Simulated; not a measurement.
# A Ti vacancy in perovskite SrTiO3, 39 atoms, charge −4

Wanted: path and barrier of the jump (PBEsol and HSE06).

Method: density functional theory, PAW datasets, plane waves.

## Step 1: Starting point

39 atoms (8 Sr, 7 Ti, 24 O); a = 7.783 Å, b = 7.783 Å, c = 7.783 Å, α = 90.00°, β = 90.00°, γ = 90.00°. All atoms were shaken off their sites by about 0.02 Å along each axis; atoms next to an added one may be pushed further to make room. Defect site 1: (0.250, 0.250, 0.250).

Plan of the steps: (2) PBEsol relaxation at the single k point (¼, ¼, ¼), on 1 × NVIDIA H100 80GB HBM3 with 4 threads of AMD EPYC 7R13; (3) HSE06 single point at the single k point (¼, ¼, ¼), on 1 × NVIDIA H100 80GB HBM3 with 4 threads of AMD EPYC 7R13; (4) PBEsol band at the single k point (¼, ¼, ¼), on 1 × NVIDIA H100 80GB HBM3 with 4 threads of AMD EPYC 7R13.

## Step 2: PBEsol relaxation in the fixed cell

Contents of in.yaml:

```yaml
crystal:
  lattice:
    - [7.782821, 0.000000, 0.000000]
    - [0.000000, 7.782821, 0.000000]
    - [0.000000, 0.000000, 7.782821]
  atoms:
    - { symbol: Sr, position: [0.999859, 0.999147, 0.998128] }
    - { symbol: Sr, position: [0.997640, 0.997612, 0.500216] }
    - { symbol: Sr, position: [0.998292, 0.499653, 0.999192] }
    - { symbol: Sr, position: [0.998688, 0.501800, 0.496940] }
    - { symbol: Sr, position: [0.494946, 0.995852, 0.003391] }
    - { symbol: Sr, position: [0.498566, 0.998874, 0.500352] }
    - { symbol: Sr, position: [0.504977, 0.500061, 0.996751] }
    - { symbol: Sr, position: [0.500634, 0.501718, 0.499197] }
    - { symbol: Ti, position: [0.250846, 0.253859, 0.748020] }
    - { symbol: Ti, position: [0.251793, 0.754353, 0.250495] }
    - { symbol: Ti, position: [0.247160, 0.751629, 0.749566] }
    - { symbol: Ti, position: [0.746795, 0.250606, 0.247601] }
    - { symbol: Ti, position: [0.748175, 0.249717, 0.748693] }
    - { symbol: Ti, position: [0.746403, 0.747967, 0.254597] }
    - { symbol: Ti, position: [0.752053, 0.746822, 0.748467] }
    - { symbol: O, position: [0.250310, 0.243853, 0.002199] }
    - { symbol: O, position: [0.250465, 0.248925, 0.500790] }
    - { symbol: O, position: [0.250559, 0.747232, 0.002198] }
    - { symbol: O, position: [0.254165, 0.748828, 0.498487] }
    - { symbol: O, position: [0.749587, 0.250390, 0.997268] }
    - { symbol: O, position: [0.750764, 0.248445, 0.504254] }
    - { symbol: O, position: [0.748615, 0.751904, 0.999091] }
    - { symbol: O, position: [0.748420, 0.750847, 0.498118] }
    - { symbol: O, position: [0.004100, 0.246549, 0.246936] }
    - { symbol: O, position: [0.002418, 0.248441, 0.753349] }
    - { symbol: O, position: [0.003536, 0.748662, 0.252157] }
    - { symbol: O, position: [0.996378, 0.746459, 0.746010] }
    - { symbol: O, position: [0.498303, 0.249766, 0.246795] }
    - { symbol: O, position: [0.499232, 0.252212, 0.752814] }
    - { symbol: O, position: [0.499333, 0.753443, 0.250296] }
    - { symbol: O, position: [0.500125, 0.750852, 0.750809] }
    - { symbol: O, position: [0.250399, 0.002047, 0.250995] }
    - { symbol: O, position: [0.253096, 0.998911, 0.749272] }
    - { symbol: O, position: [0.249238, 0.497755, 0.250080] }
    - { symbol: O, position: [0.247469, 0.501856, 0.750945] }
    - { symbol: O, position: [0.747784, 0.996987, 0.248482] }
    - { symbol: O, position: [0.752943, 0.000822, 0.748916] }
    - { symbol: O, position: [0.752250, 0.496886, 0.251436] }
    - { symbol: O, position: [0.750472, 0.497809, 0.750549] }
  symmetry: { detect: false }
kpoints:
  mp_grid: { grid: [1, 1, 1], shift: [0.25, 0.25, 0.25] }
hamiltonian:
  xc: pbesol
total_charge: -4
scf:
  occupations: { method: fermi_dirac, width: 0.01 }
relax:
  f_tol: 0.03
  max_steps: 80
  escape_saddle: false
  adjacent_minimum: "off"
output:
  forces: true
  eigenvalues: true
  populations: true
  charged_corrections: { epsilon: 300 }
```

Command:

```
dft run in.yaml --threads 4 --pin off --max-ram 58900MiB --runs-dir r --events-out ev --progress --plain --backend cuda --devices 0, --max-vram 37GiB
```

Standard output:

```text
Pseudopotentials: kind: paw
Functional definition: PBEsol
  exchange = pbesol_x
  correlation = pbesol_c
Crystal: 39 atoms, lattice volume = 471.423 Å³
Basis set: ecut = 420 eV, 9171 PW (Γ), exchange–correlation on 108×108×108 points (8 copies of the dense FFT grid, shifted against one another)
Bands: 195, of which v1, the nominal top of the filled ones, is band 156 counted from 1 (155 counted from 0)
Symmetry: 1 space group operations
k-points: 1
Non-local potential: Sr, projectors of the file, l = 0: 3, l = 1: 2, l = 2: 2
Non-local potential: Ti, projectors of the file, l = 0: 3, l = 1: 2, l = 2: 3, l = 3: 1
Non-local potential: O, projectors of the file, l = 0: 2, l = 1: 2, l = 2: 1
PAW form: soft (Blöchl's): semilocal exchange-correlation on the pseudo side does not see the compensation charge
PAW frozen core: Sr, regenerated for the run's functional, and the local potential with it (the file was generated under x = pbe(κ = 0.804, μ = 0.2195149727645171), c = pbe(β = 0.06672455060314922))
PAW frozen core: Ti, regenerated for the run's functional, and the local potential with it (the file was generated under x = pbe(κ = 0.804, μ = 0.2195149727645171), c = pbe(β = 0.06672455060314922))
PAW frozen core: O, regenerated for the run's functional, and the local potential with it (the file was generated under x = pbe(κ = 0.804, μ = 0.2195149727645171), c = pbe(β = 0.06672455060314922))
PAW one-centre angular grid: Sr, 110 points (default); XC on 64 Gauss nodes
PAW one-centre angular grid: Ti, 590 points (default); XC on 64 Gauss nodes
PAW one-centre angular grid: O, 110 points (default); XC on 64 Gauss nodes
Initial density: superposition of atomic densities (neutral atoms scaled as one to the charged cell's electrons: chi_scale 0, normalization atom), corrected by the library's trained network
Initial wavefunctions: pseudopotential atomic-orbital guess
Functional: x = pbesol(κ = 0.804, μ = 0.12345679012345678), c = pbesol(β = 0.046)
SCF iter   1: F=—  HF=-58731.142975 eV  |F-HF|=—  |Δ(HF+E_count)|=         —  Δρ=4.38e-2  dr2=1.60e1  ethr=1.77e-3  ⟨swp⟩=7.0  Hψ=875  notcnv=0  defer=13
preconditioner: auto → Resta (q_TF=auto, 2.547 Å⁻¹)  ε∞=5.3  [insulator: Δε(μ)=2.489 eV  Ē_g=12.705 eV  σ=0.010 eV  W_gap=1.00  n_scr=122 (ndim 8)  ℏωp=26.5 eV  f_vac=0.001  D(μ)=0.00/eV (n_scr^D=0)  ε∞_Penn≈5.3]
SCF iter   2: F=—  HF=-58728.131663 eV  |F-HF|=—  |Δ(HF+E_count)|=    3.01e0  Δρ=1.57e-2  dr2=3.50e0  ethr=1.77e-3  ⟨swp⟩=3.0  Hψ=309  notcnv=0  defer=33
SCF iter   3: F=—  HF=-58727.346996 eV  |F-HF|=—  |Δ(HF+E_count)|=   7.85e-1  Δρ=5.13e-3  dr2=3.14e-1  ethr=1.12e-3  ⟨swp⟩=3.0  Hψ=247  notcnv=0  defer=34
SCF iter   4: F=—  HF=-58727.261391 eV  |F-HF|=—  |Δ(HF+E_count)|=   8.56e-2  Δρ=1.65e-3  dr2=2.15e-2  ethr=1.01e-4  ⟨swp⟩=3.0  Hψ=257  notcnv=0  defer=35
SCF iter   5: F=—  HF=-58727.257964 eV  |F-HF|=—  |Δ(HF+E_count)|=   3.43e-3  Δρ=3.93e-4  dr2=9.55e-4  ethr=6.90e-6  ⟨swp⟩=4.0  Hψ=258  notcnv=0  defer=35
SCF iter   6: F=—  HF=-58727.258123 eV  |F-HF|=—  |Δ(HF+E_count)|=   1.59e-4  Δρ=1.37e-4  dr2=1.01e-4  ethr=3.06e-7  ⟨swp⟩=2.0  Hψ=301  notcnv=0  defer=35
SCF iter   7: F=-58727.258138 eV  HF=-58727.258146 eV  |F-HF|=7.52e-6  |Δ(HF+E_count)|=   2.24e-5  Δρ=6.30e-5  dr2=1.62e-5  ethr=7.21e-9  ⟨swp⟩=20.0  Hψ=1425  notcnv=0
SCF 1 converged in 7 iterations: F = -58727.258138 eV  dr2 = 1.62e-5
relax step   1: F+E_penalty+E_count = -58727.25813825 eV  Δ(F+E_penalty+E_count) = +0.000e0 eV  max|allowed force component| = 3.545e0 eV/Å  Δτ_max = 0.0000 Å  (7 SCF iters, dr2 threshold 2.25e-5 eV, accepted)
Initial density: handed on by an earlier stage of this run
Initial wavefunctions: those handed on with the density
iter 1 solved again at ethr=1.23e-3 eV; its pass at ethr=3.10e-3 eV (dr2=3.82e0 eV) is discarded
SCF iter   1: F=—  HF=-58731.694664 eV  |F-HF|=—  |Δ(HF+E_count)|=         —  Δρ=2.19e-2  dr2=3.86e0  ethr=1.23e-3  ⟨swp⟩=1.0  Hψ=739  notcnv=0  defer=27
preconditioner: auto → Resta (q_TF=auto, 2.547 Å⁻¹)  ε∞=5.4  [insulator: Δε(μ)=2.610 eV  Ē_g=12.641 eV  σ=0.010 eV  W_gap=1.00  n_scr=122 (ndim 8)  ℏωp=26.5 eV  f_vac=0.002  D(μ)=0.00/eV (n_scr^D=0)  ε∞_Penn≈5.4]
SCF iter   2: F=—  HF=-58731.066636 eV  |F-HF|=—  |Δ(HF+E_count)|=   6.28e-1  Δρ=7.44e-3  dr2=7.47e-1  ethr=1.23e-3  ⟨swp⟩=2.0  Hψ=241  notcnv=0  defer=27
SCF iter   3: F=—  HF=-58730.907949 eV  |F-HF|=—  |Δ(HF+E_count)|=   1.59e-1  Δρ=2.16e-3  dr2=7.24e-2  ethr=2.39e-4  ⟨swp⟩=2.0  Hψ=325  notcnv=0  defer=33
SCF iter   4: F=—  HF=-58730.891120 eV  |F-HF|=—  |Δ(HF+E_count)|=   1.68e-2  Δρ=8.32e-4  dr2=6.17e-3  ethr=2.32e-5  ⟨swp⟩=3.0  Hψ=267  notcnv=0  defer=33
SCF iter   5: F=—  HF=-58730.889713 eV  |F-HF|=—  |Δ(HF+E_count)|=   1.41e-3  Δρ=2.45e-4  dr2=3.43e-4  ethr=1.98e-6  ⟨swp⟩=2.0  Hψ=302  notcnv=0  defer=33
SCF iter   6: F=—  HF=-58730.889711 eV  |F-HF|=—  |Δ(HF+E_count)|=   1.07e-6  Δρ=1.15e-4  dr2=4.31e-5  ethr=3.21e-8  ⟨swp⟩=15.0  Hψ=1230  notcnv=0
SCF iter   7: F=-58730.889709 eV  HF=-58730.889708 eV  |F-HF|=6.82e-7  |Δ(HF+E_count)|=   3.44e-6  Δρ=1.98e-5  dr2=1.80e-6  ethr=1.38e-8  ⟨swp⟩=6.0  Hψ=700  notcnv=0
SCF 2 converged in 7 iterations: F = -58730.889709 eV  dr2 = 1.80e-6
relax step   2: F+E_penalty+E_count = -58730.88970873 eV  Δ(F+E_penalty+E_count) = -3.632e0 eV  max|allowed force component| = 1.002e0 eV/Å  Δτ_max = 0.1955 Å  (7 SCF iters, dr2 threshold 1.00e-4 eV, accepted)
SCF iter   1: F=—  HF=-58731.234702 eV  |F-HF|=—  |Δ(HF+E_count)|=         —  Δρ=7.63e-3  dr2=4.36e-1  ethr=1.63e-3  ⟨swp⟩=4.0  Hψ=354  notcnv=0  defer=33
preconditioner: auto → Resta (q_TF=auto, 2.547 Å⁻¹)  ε∞=5.4  [insulator: Δε(μ)=2.452 eV  Ē_g=12.590 eV  σ=0.010 eV  W_gap=1.00  n_scr=122 (ndim 8)  ℏωp=26.5 eV  f_vac=0.002  D(μ)=0.00/eV (n_scr^D=0)  ε∞_Penn≈5.4]
[... from here the SCF cycle lines were not kept, up to the last twenty ...]
relax step   3: F+E_penalty+E_count = -58731.15386871 eV  Δ(F+E_penalty+E_count) = -2.642e-1 eV  max|allowed force component| = 2.989e-1 eV/Å  Δτ_max = 0.0741 Å  (6 SCF iters, dr2 threshold 6.28e-5 eV, accepted)
[... from here on, the SCF cycles and remarks between the steps are left out ...]
relax step   4: F+E_penalty+E_count = -58731.20398636 eV  Δ(F+E_penalty+E_count) = -5.012e-2 eV  max|allowed force component| = 2.252e-1 eV/Å  Δτ_max = 0.1186 Å  (6 SCF iters, dr2 threshold 7.14e-6 eV, accepted)
relax step   5: F+E_penalty+E_count = -58731.22878068 eV  Δ(F+E_penalty+E_count) = -2.479e-2 eV  max|allowed force component| = 7.989e-1 eV/Å  Δτ_max = 0.1995 Å  (7 SCF iters, dr2 threshold 4.51e-6 eV, accepted)
relax step   6: F+E_penalty+E_count = -58731.64430196 eV  Δ(F+E_penalty+E_count) = -4.155e-1 eV  max|allowed force component| = 2.044e-1 eV/Å  Δτ_max = 0.2000 Å  (6 SCF iters, dr2 threshold 1.00e-4 eV, accepted)
relax step   7: F+E_penalty+E_count = -58731.68110996 eV  Δ(F+E_penalty+E_count) = -3.681e-2 eV  max|allowed force component| = 2.175e-1 eV/Å  Δτ_max = 0.0957 Å  (6 SCF iters, dr2 threshold 2.73e-6 eV, accepted)
relax step   8: F+E_penalty+E_count = -58731.70236709 eV  Δ(F+E_penalty+E_count) = -2.126e-2 eV  max|allowed force component| = 9.783e-2 eV/Å  Δτ_max = 0.0745 Å  (6 SCF iters, dr2 threshold 3.09e-6 eV, accepted)
relax step   9: F+E_penalty+E_count = -58731.69003058 eV  Δ(F+E_penalty+E_count) = +1.234e-2 eV  max|allowed force component| = 3.036e-1 eV/Å  Δτ_max = 0.0701 Å  (6 SCF iters, dr2 threshold 1.94e-6 eV, rejected (line search))
relax step  10: F+E_penalty+E_count = -58731.71274206 eV  Δ(F+E_penalty+E_count) = -1.037e-2 eV  max|allowed force component| = 3.048e-2 eV/Å  Δτ_max = 0.0350 Å  (7 SCF iters, accepted)
relax step  11: F+E_penalty+E_count = -58731.71101332 eV  Δ(F+E_penalty+E_count) = +1.729e-3 eV  max|allowed force component| = 1.140e-1 eV/Å  Δτ_max = 0.1000 Å  (7 SCF iters, rejected (line search))
relax step  12: F+E_penalty+E_count = -58731.71573551 eV  Δ(F+E_penalty+E_count) = -2.993e-3 eV  max|allowed force component| = 5.152e-2 eV/Å  Δτ_max = 0.0418 Å  (7 SCF iters, accepted)
relax step  13: F+E_penalty+E_count = -58731.70987731 eV  Δ(F+E_penalty+E_count) = +5.858e-3 eV  max|allowed force component| = 1.530e-1 eV/Å  Δτ_max = 0.0494 Å  (7 SCF iters, rejected (line search))
relax step  14: F+E_penalty+E_count = -58731.71960476 eV  Δ(F+E_penalty+E_count) = -3.869e-3 eV  max|allowed force component| = 7.338e-2 eV/Å  Δτ_max = 0.0247 Å  (7 SCF iters, accepted)
relax step  15: F+E_penalty+E_count = -58731.72338668 eV  Δ(F+E_penalty+E_count) = -3.782e-3 eV  max|allowed force component| = 1.081e-1 eV/Å  Δτ_max = 0.0241 Å  (6 SCF iters, dr2 threshold 5.39e-6 eV, accepted)
relax step  16: F+E_penalty+E_count = -58731.73041577 eV  Δ(F+E_penalty+E_count) = -7.029e-3 eV  max|allowed force component| = 1.317e-1 eV/Å  Δτ_max = 0.0366 Å  (6 SCF iters, dr2 threshold 1.17e-5 eV, accepted)
relax step  17: F+E_penalty+E_count = -58731.74748332 eV  Δ(F+E_penalty+E_count) = -1.707e-2 eV  max|allowed force component| = 2.333e-2 eV/Å  Δτ_max = 0.0536 Å  (6 SCF iters, dr2 threshold 1.73e-5 eV, accepted)
iter 1 solved again at ethr=1.52e-10 eV; its pass at ethr=3.10e-3 eV (dr2=4.74e-7 eV) is discarded
SCF iter   1: F=—  HF=-58731.748184 eV  |F-HF|=—  |Δ(HF+E_count)|=         —  Δρ=1.16e-5  dr2=4.86e-7  ethr=1.52e-10  ⟨swp⟩=2.0  Hψ=459  notcnv=0
preconditioner: auto → Resta (q_TF=auto, 2.547 Å⁻¹)  ε∞=5.5  [insulator: Δε(μ)=2.461 eV  Ē_g=12.458 eV  σ=0.010 eV  W_gap=1.00  n_scr=122 (ndim 8)  ℏωp=26.5 eV  f_vac=0.002  D(μ)=0.00/eV (n_scr^D=0)  ε∞_Penn≈5.5]
SCF iter   2: F=—  HF=-58731.747483 eV  |F-HF|=—  |Δ(HF+E_count)|=   7.01e-4  Δρ=4.83e-6  dr2=1.16e-7  ethr=1.52e-10  ⟨swp⟩=2.0  Hψ=318  notcnv=0
iter 3 did not close the SCF: its close was put off for the readings that it lacked (scf_convergence_deferred on its scf_iter line)
SCF iter   3: F=-58731.747483 eV  HF=-58731.747483 eV  |F-HF|=4.69e-9  |Δ(HF+E_count)|=   1.55e-8  Δρ=2.43e-6  dr2=4.09e-8  ethr=3.71e-11  ⟨swp⟩=2.0  Hψ=237  notcnv=0
iter 4 did not close the SCF: its close was put off for the readings that it lacked (scf_convergence_deferred on its scf_iter line)
SCF iter   4: F=-58731.747484 eV  HF=-58731.747484 eV  |F-HF|=1.57e-9  |Δ(HF+E_count)|=   7.16e-9  Δρ=7.64e-7  dr2=3.28e-9  ethr=1.31e-11  ⟨swp⟩=2.0  Hψ=234  notcnv=0
iter 5 did not close the SCF: its close was put off for the readings that it lacked (scf_convergence_deferred on its scf_iter line)
SCF iter   5: F=-58731.747484 eV  HF=-58731.747484 eV  |F-HF|=5.82e-11  |Δ(HF+E_count)|=   1.44e-9  Δρ=4.08e-7  dr2=3.56e-10  ethr=1.05e-12  ⟨swp⟩=2.0  Hψ=259  notcnv=0
SCF iter   6: F=-58731.747484 eV  HF=-58731.747484 eV  |F-HF|=1.46e-11  |Δ(HF+E_count)|=  7.28e-11  Δρ=8.38e-8  dr2=1.92e-11  ethr=1.00e-12  ⟨swp⟩=1.0  Hψ=361  notcnv=0
SCF 18 converged in 6 iterations: F = -58731.747484 eV  dr2 = 1.92e-11
relax step  18: F+E_penalty+E_count = -58731.74748350 eV  Δ(F+E_penalty+E_count) = -1.805e-7 eV  max|allowed force component| = 2.331e-2 eV/Å  Δτ_max = 0.0000 Å  (6 SCF iters, accepted)
SCF converged after 6 iterations
Free energy (F): -58731.747484 eV
Harris-Foulkes:  -58731.747484 eV  (|F-HF|=1.46e-11)
Internal energy: -58731.747484 eV  (E = F + TS)
E sigma→0 (E₀):  -58731.747484 eV
Fermi energy:    10.879041 eV
--- Per-component energies (eV) ---
  E_band       = -1556.705982
  E_kinetic    = 8173.115281
  E_local      = -18734.979318  (includes V_loc(G=0)·N_el)
  E_nonlocal   = 2828.646553
  E_hartree    = 6511.339725
  E_xc         = -3869.115861
  E_vxc        = -4479.570713  (∫ρ·V_xc dr)
  E_paw        = -31960.575437  (= ΣΔE_a)
  E_vpaw       = -2366.656600  (= ΣTr[D̂ρ^β])
  E_aug_tail   = 0.059236  (compensation charges beyond the density's cutoff)
  E_ewald      = -21683.135042
  E_core_change = 2.897379  (= ΣΔE_core)
  E_smearing   = -0.000000  (= −TS)
  E_closure    = -0.000000  (closes the sum)
  E_deformation_potential = -79.973226  (in the stress; not in F)
  Σ components = -58731.747484   (vs F -58731.747484, Δ=0.00e0)
--- Forces (eV/Å), atoms counted from 1 ---
  atom   1  Sr     0.00145904     0.00092756     0.00612066
  atom   2  Sr    -0.00142087     0.00152185     0.00090269
  atom   3  Sr     0.00107276     0.00339797    -0.00099924
  atom   4  Sr    -0.01037414     0.01214882     0.00658372
  atom   5  Sr    -0.00627183     0.00303201     0.00861858
  atom   6  Sr    -0.00072747    -0.01201592     0.01393866
  atom   7  Sr     0.01762829     0.01271159    -0.01173478
  atom   8  Sr    -0.00833224    -0.01319834    -0.01393540
  atom   9  Ti     0.00336421    -0.00427242    -0.00159578
  atom  10  Ti    -0.00732793     0.00636110    -0.00934556
  atom  11  Ti    -0.00674327     0.00192219    -0.00952860
  atom  12  Ti    -0.00134508    -0.00648022    -0.00025741
  atom  13  Ti    -0.00430748    -0.00546302     0.00814301
  atom  14  Ti     0.00838014    -0.00850379    -0.01117862
  atom  15  Ti    -0.00260974    -0.00016541    -0.00563854
  atom  16  O     -0.00848472    -0.00368280     0.00582939
  atom  17  O     -0.00277123    -0.00894167     0.00302826
  atom  18  O      0.00790978     0.00053300     0.00343322
  atom  19  O      0.00600766    -0.00164363     0.01004401
  atom  20  O      0.00972879     0.00927549    -0.00830815
  atom  21  O      0.00006706    -0.00604259    -0.01375513
  atom  22  O     -0.00440433     0.00518775    -0.00374642
  atom  23  O      0.01328617     0.00172996    -0.00864054
  atom  24  O      0.01318751    -0.00372041    -0.00189125
  atom  25  O      0.00182058     0.00358447    -0.01268067
  atom  26  O     -0.00849049     0.00361999     0.00572620
  atom  27  O     -0.00348427     0.00171631     0.01373729
  atom  28  O      0.00612923    -0.00546794    -0.00898180
  atom  29  O      0.00444359     0.00522164    -0.00401400
  atom  30  O     -0.00092636    -0.00214169     0.00165011
  atom  31  O     -0.01100036     0.02331131     0.00697408
  atom  32  O     -0.00889173     0.00778272    -0.00483805
  atom  33  O      0.01077527    -0.00673523     0.01476304
  atom  34  O     -0.00123661    -0.00046662     0.00498303
  atom  35  O     -0.00639537    -0.00379421    -0.00450551
  atom  36  O     -0.00518277    -0.00414239     0.00163378
  atom  37  O      0.00615722    -0.00523749    -0.00821685
  atom  38  O     -0.00435982     0.01258955     0.01118478
  atom  39  O      0.00367120    -0.01446149     0.01649615
  max |Σ_I F_I| component: 1.97e-6 eV/Å
--- Charged-cell corrections in eV (Makov–Payne, q = -4.000 e, ε = 300.000) ---
  F (periodic)     = -58731.747484  (uncorrected; the corrections below are reported, never added to it)
  E_corr1          = +0.139987  (monopole, q²α_M/2εL)
  F Makov-Payne    = -58731.607496  (F + E_corr1; no measured alignment; for a localised charge, not one spread in a band: unchecked)
--- Band table (eV) ---
  k-point 0: bands = [... 144 lower levels ..., "8.5000", "8.5224", "8.5575", "8.7721", "8.8182", "8.8261", "8.9474", "8.9944", "9.0626", "9.0725", "9.5957", "9.6501", "12.1109", "12.1228", "12.1418", "12.5440", "12.5680", "12.5836", "12.7326", "12.7615", "12.8983", "13.0274", "13.0476", "13.0842", ... 27 higher levels ...]
--- Relaxed structure (18 steps of the walk, 15 accepted, 0 SCFs on fresh bases) ---
  F+E_penalty+E_count = -58731.74748350 eV   max|allowed force component| = 2.331e-2 eV/Å
  atoms:
    - { symbol: Sr, position: [1.0203631638126807, 1.019539220493558, 1.0216449373515726] }
    - { symbol: Sr, position: [1.0233706369678792, 1.0206771144606097, 0.4840755393986001] }
[... 1 atom left out ...]
    - { symbol: Sr, position: [1.0254023269379269, 0.4869410819215327, 0.4813673236300601] }
    - { symbol: Sr, position: [0.48390776594834944, 1.020785809135535, 0.02058753886501542] }
    - { symbol: Sr, position: [0.4822922449294624, 1.0256819781064639, 0.4859831735593954] }
[... 9 atoms left out ...]
    - { symbol: O, position: [0.25639309162561796, 0.23843934473522874, -0.01541811764403285] }
    - { symbol: O, position: [0.2397374453767064, 0.2539510852239784, 0.5130472560755197] }
[... 6 atoms left out ...]
    - { symbol: O, position: [-0.015103850373278906, 0.2518134009194472, 0.23989315954128274] }
[... 3 atoms left out ...]
    - { symbol: O, position: [0.5131232572109279, 0.24296150648902734, 0.2536984881354672] }
[... 3 atoms left out ...]
    - { symbol: O, position: [0.24411662564683298, -0.015726233073094262, 0.255997781376976] }
[... 1 atom left out ...]
    - { symbol: O, position: [0.24830687350251032, 0.5128824369595609, 0.23741735081073834] }
[... 5 atoms left out; the next input holds them all, rounded ...]
--- Löwdin populations: 39 sites ---
  site symbol       q [e]
     0     Sr      8.2964
     1     Sr      8.2997
     2     Sr      8.2994
     3     Sr      8.2994
     4     Sr      8.2997
     5     Sr      8.2995
     6     Sr      8.2991
     7     Sr      8.2967
     8     Ti     10.9593
     9     Ti     10.9603
    10     Ti     10.9073
    11     Ti     10.9601
    12     Ti     10.9066
    13     Ti     10.9076
    14     Ti     10.8746
    15      O      6.9886
    16      O      6.9980
    17      O      6.9059
    18      O      6.9170
    19      O      6.9087
    20      O      6.9109
    21      O      6.8670
    22      O      6.8640
    23      O      6.9871
    24      O      6.9068
    25      O      6.9078
    26      O      6.8679
    27      O      6.9987
    28      O      6.9191
    29      O      6.9098
    30      O      6.8628
    31      O      6.9894
    32      O      6.9089
    33      O      6.9966
    34      O      6.9097
    35      O      6.9071
    36      O      6.8677
    37      O      6.9163
    38      O      6.8650
  spilling = 0.009787 (of n_electrons = 312.000000)
```

Run time: 11 s. Hardware: 1 × NVIDIA H100 80GB HBM3 with 4 threads of AMD EPYC 7R13, shared host; peak host memory 1.3 GiB.

Step by step:

```tsv
accepted step	energy change (eV)	largest force component (eV/Å)	SCF cycles
1	0.000	3.545	7
2	-3.632	1.002	7
3	-3.896	0.299	6
4	-3.946	0.225	6
5	-3.971	0.799	7
6	-4.386	0.204	6
7	-4.423	0.217	6
8	-4.444	0.098	6
9	-4.455	0.030	7
10	-4.458	0.052	7
11	-4.461	0.073	7
12	-4.465	0.108	6
13	-4.472	0.132	6
14	-4.489	0.023	6
15	-4.489	0.023	6
```

Largest shifts, less the median shift:

```tsv
atom	shift (Å)	dx	dy	dz
O37	0.417	-0.337	-0.055	0.240
O23	0.415	-0.354	0.212	-0.046
O39	0.414	0.198	-0.022	-0.363
O27	0.409	-0.040	0.275	-0.300
O22	0.403	0.257	-0.304	-0.065
O31	0.402	-0.058	-0.344	0.199
O30	0.334	0.003	-0.015	-0.333
O18	0.329	-0.302	0.100	-0.084
```

Neighbours of the vacant site, before and after:

```tsv
atom	before (Å)	after (Å)	own shift (Å)
O34	1.928	2.048	0.154
O28	1.933	2.049	0.138
O17	1.952	2.049	0.133
O24	1.914	2.065	0.164
O16	1.929	2.068	0.151
O32	1.930	2.069	0.152
Sr1	3.383	3.094	0.290
Sr7	3.407	3.095	0.316
```

Top filled level 9.650 eV, lowest empty level 12.111 eV: 2.46 eV apart at the single k point (¼, ¼, ¼). This point lies off Γ, so the spacing can exceed the gap by much.

(Part 1 of 3 ends here.)
